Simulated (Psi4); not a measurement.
# SiBrCl3 (bromotrichlorosilane) at wB97M-V/cc-pVDZ

Aim: the energy change on altering one bond length of SiBrCl3 (bromotrichlorosilane) at wB97M-V/cc-pVDZ, from 2 runs. 

The results are computed with Psi4 1.11.

3 further runs of the same task are left out: 3 set aside as unsound or not needed.

### 1 The system as given

The species is SiBrCl3 (5 atoms), meant as a singlet with charge 0. As SMILES, `Cl[Si](Cl)(Cl)Br`. The coordinates come from a PBE0-D4/def2-TZVP relaxation.

Bond lengths: Cl1–Si2 2.023 Å, Si2–Cl3 2.023 Å, Si2–Cl4 2.023 Å, Si2–Br5 2.188 Å. Angles: Cl1–Si2–Cl3 109.3°, Cl1–Si2–Cl4 109.3°, Cl1–Si2–Br5 109.7°, Cl3–Si2–Cl4 109.3°, Cl3–Si2–Br5 109.7°, Cl4–Si2–Br5 109.7°.

### 2 The energy at wB97M-V/cc-pVDZ

The input, input.json:

```json
{
  "schema_name": "qcschema_input",
  "schema_version": 1,
  "molecule": {
    "schema_name": "qcschema_molecule",
    "schema_version": 2,
    "symbols": ["Cl", "Si", "Cl", "Cl", "Br"],
    "geometry": [-1.61174741, -0.41139338, 3.44232511, 0.00642507, -0.08050233, -0.00604712, 3.19458201, -2.1886808, -0.11187179, -2.42962088, -1.34113863, -2.66980507, 0.9342806, 3.88225335, -0.73302476],
    "molecular_charge": 0,
    "molecular_multiplicity": 1,
    "fix_symmetry": "c1",
    "fix_com": true,
    "fix_orientation": true
  },
  "driver": "energy",
  "model": {
    "method": "wb97m-v",
    "basis": "cc-pVDZ"
  },
  "keywords": {
    "puream": true,
    "e_convergence": 1e-09,
    "d_convergence": 1e-08,
    "scf_type": "pk",
    "dft_radial_points": 99,
    "dft_spherical_points": 590
  }
}
```

Launch:

```sh
$ psi4 --qcschema input.json -n 1 --memory 1600MB
```

stdout:

```text
[...]
  Running in c1 symmetry.
[...]
  Nuclear repulsion =  718.568526642206507
[...]
  Multiplicity = 1
[...]
  Nalpha       = 50
  Nbeta        = 50
[...]
    Number of basis functions: 99
[...]
   @RKS iter   1: -4244.06037528213801   -1.09900e+00   6.19803e-03 ADIIS/DIIS
[...]
   @RKS iter  10: -4244.21320718790321   -2.72848e-11   9.31578e-09 DIIS
[...]
    Orbital Energies [Eh]
    ---------------------
    Doubly Occupied:
       1A   -483.559433     2A   -101.904203     3A   -101.904192
       4A   -101.904190     5A    -66.577843     6A    -62.865802
       7A    -56.553324     8A    -56.551289     9A    -56.551289
      10A     -9.672183    11A     -9.672159    12A     -9.672152
      13A     -8.933106    14A     -7.374745    15A     -7.374734
      16A     -7.374730    17A     -7.368436    18A     -7.368434
      19A     -7.368428    20A     -7.368425    21A     -7.368423
      22A     -7.368421    23A     -6.717456    24A     -6.708294
      25A     -6.708294    26A     -5.592027    27A     -3.906360
      28A     -3.906360    29A     -3.906213    30A     -2.795010
      31A     -2.792194    32A     -2.792194    33A     -2.785003
      34A     -2.785003    35A     -1.015960    36A     -0.970258
[...]
  @RKS Final Energy: -4244.21320718790321
   => Energetics <=
    Nuclear Repulsion Energy =            718.5685266422065069
    One-Electron Energy =               -7321.9849301544900300
    Two-Electron Energy =                2513.4728863718933098
    DFT Exchange-Correlation Energy =    -154.6805539434421348
    Empirical Dispersion Energy =           0.0000000000000000
    VV10 Nonlocal Energy =                  0.4108638959285725
    Total Energy =                      -4244.2132071879032083
[...]
 Multipole Moments:
 ------------------------------------------------------------------------------------
     Multipole            Electronic (a.u.)      Nuclear  (a.u.)        Total (a.u.)
 ------------------------------------------------------------------------------------
 L = 1.  Multiply by 2.5417464519 to convert [e a0] to [Debye]
 Dipole X            :        -18.3817235           18.3944052            0.0126817
 Dipole Y            :        -67.6964541           67.7512169            0.0547627
 Dipole Z            :         14.4994134          -14.5095060           -0.0100927
 Magnitude           :                                                    0.0571108
[...]
```

The result, in JSON:

```text
{
 "driver": "energy",
 "model": {
  "method": "wb97m-v",
  "basis": "cc-pVDZ"
 },
 "success": true,
 "return_result": -4244.213207187903,
 "properties": {
  "calcinfo_nbasis": 99,
  "calcinfo_nmo": 99,
  "calcinfo_nalpha": 50,
  "calcinfo_nbeta": 50,
  "calcinfo_natom": 5,
  "nuclear_repulsion_energy": 718.5685266422065,
  "return_energy": -4244.213207187903,
  "scf_one_electron_energy": -7321.98493015449,
  "scf_two_electron_energy": 2513.4728863718933,
  "scf_vv10_energy": 0.4108638959285725,
  "scf_xc_energy": -154.68055394344213,
  "scf_dipole_moment": [0.01268170474292063, 0.05476271872296934, -0.010092654441509197],
  "scf_total_energy": -4244.213207187903,
  "scf_iterations": 10
 }
}
```

Run time: 2.1 min. Hardware: 1 thread of Intel Xeon 6975P-C (Granite Rapids), shared host; peak memory 1.1 GiB.

### 3 The distorted shape at the same level

The input, calc.py:

```python
import psi4

psi4.set_memory('1600 MB')
psi4.set_num_threads(1)
psi4.core.set_output_file('output.dat', False)

mol = psi4.geometry("""
Cl    -2.877418     1.121018     1.888800
Si    -2.021118     1.296118     0.064000
Cl     1.690500    -1.158200    -0.059200
Cl    -3.310218     0.629018    -1.345600
Br    -1.530118     3.393118    -0.320700
units angstrom
symmetry c1
no_reorient
no_com
""")

options = {'basis': 'cc-pVDZ', 'puream': True, 'e_convergence': 1e-09, 'd_convergence': 1e-08, 'scf_type': 'pk', 'dft_radial_points': 99, 'dft_spherical_points': 590}
psi4.set_options(options)

e_tot = psi4.energy("wb97m-v", molecule=mol)
print(f'wb97m-v energy: {e_tot:.10f} Eh')
for k, v in sorted(psi4.core.scalar_variables().items()):
    print(f'{k:45s} {v:18.10f}')
```

Launch:

```sh
$ python calc.py
```

output.dat:

```text
[...]
  Running in c1 symmetry.
[...]
  Nuclear repulsion =  612.892779205879151
[...]
  Multiplicity = 1
[...]
  Nalpha       = 50
  Nbeta        = 50
[...]
    Number of basis functions: 99
[...]
   @RKS iter   1: -4243.71056189751744   -1.33788e+00   7.07332e-03 ADIIS/DIIS
[...]
   @RKS iter  18: -4244.00567127725117   -2.72848e-12   1.62682e-09 DIIS
[...]
    Orbital Energies [Eh]
    ---------------------
    Doubly Occupied:
       1A   -483.612465     2A   -101.956959     3A   -101.956958
       4A   -101.803351     5A    -66.628291     6A    -62.918501
       7A    -56.606249     8A    -56.604028     9A    -56.603778
      10A     -9.724138    11A     -9.724117    12A     -9.563152
      13A     -8.985581    14A     -7.427027    15A     -7.427025
      16A     -7.420610    17A     -7.420609    18A     -7.419927
      19A     -7.419926    20A     -7.267987    21A     -7.259370
      22A     -7.259368    23A     -6.770604    24A     -6.760850
      25A     -6.759895    26A     -5.641360    27A     -3.956316
      28A     -3.955129    29A     -3.954929    30A     -2.847931
      31A     -2.845242    32A     -2.844499    33A     -2.836843
      34A     -2.836834    35A     -1.049769    36A     -1.017383
[...]
  @RKS Final Energy: -4244.00567127725117
   => Energetics <=
    Nuclear Repulsion Energy =            612.8927792058791510
    One-Electron Energy =               -7108.5161058314388356
    Two-Electron Energy =                2405.7482022993149258
    DFT Exchange-Correlation Energy =    -154.5461250625901926
    Empirical Dispersion Energy =           0.0000000000000000
    VV10 Nonlocal Energy =                  0.4155781115828593
    Total Energy =                      -4244.0056712772511673
[...]
 Multipole Moments:
 ------------------------------------------------------------------------------------
     Multipole            Electronic (a.u.)      Nuclear  (a.u.)        Total (a.u.)
 ------------------------------------------------------------------------------------
 L = 1.  Multiply by 2.5417464519 to convert [e a0] to [Debye]
 Dipole X            :        296.3436851         -299.1457130           -2.8020279
 Dipole Y            :       -275.6927767          277.7254784            2.0327017
 Dipole Z            :          4.0350042           -3.9693697            0.0656344
 Magnitude           :                                                    3.4623034
[...]
```

The script printed:

```text
wb97m-v energy: -4244.0056712773 Eh
CURRENT ENERGY                                  -4244.0056712773
CURRENT REFERENCE ENERGY                        -4244.0056712773
DD SOLVATION ENERGY                                 0.0000000000
DFT FUNCTIONAL TOTAL ENERGY                     -4244.0056712773
DFT TOTAL ENERGY                                -4244.0056712773
DFT VV10 ENERGY                                     0.4155781116
DFT XC ENERGY                                    -154.5461250626
GRID ELECTRONS ALPHA                               49.9999996011
GRID ELECTRONS BETA                                49.9999996011
GRID ELECTRONS TOTAL                               99.9999992021
NUCLEAR REPULSION ENERGY                          612.8927792059
ONE-ELECTRON ENERGY                             -7108.5161058314
PCM POLARIZATION ENERGY                             0.0000000000
PE ENERGY                                           0.0000000000
SCF ITERATION ENERGY                            -4244.0056712773
SCF ITERATIONS                                     18.0000000000
SCF TOTAL ENERGY                                -4244.0056712773
TWO-ELECTRON ENERGY                              2405.7482022993
XC GRID RADIAL POINTS                              99.0000000000
XC GRID SPHERICAL POINTS                          590.0000000000
XC GRID TOTAL POINTS                           269869.0000000000
```

It took 2.4 min on 1 thread of Intel Xeon 6975P-C (Granite Rapids), shared host; peak memory 1.1 GiB.

### 4 Results

At wB97M-V/cc-pVDZ:

| quantity | value |
| --- | --- |
| first shape: total energy | -4244.21321 Eh |
| first shape: dipole moment | 0.15 D |
| first shape: HOMO energy | -11.20 eV |
| first shape: LUMO energy | 1.23 eV |
| first shape: HOMO–LUMO gap | 12.43 eV |
| distorted shape: total energy | -4244.00567 Eh |
| distorted shape: dipole moment | 8.80 D |
| distorted shape: HOMO energy | -8.52 eV |
| distorted shape: LUMO energy | -4.44 eV |
| distorted shape: HOMO–LUMO gap | 4.08 eV |
| energy change with the Si2–Cl3 bond stretched from 2.023 to 4.451 Å | 5.647 eV |

With the Si2–Cl3 bond stretched from 2.023 to 4.451 Å the energy rises by 5.65 eV (545 kJ/mol). The first shape isn't relaxed at this level, so the change isn't measured from a minimum. A restricted reference can't describe the breaking bond well at this length.
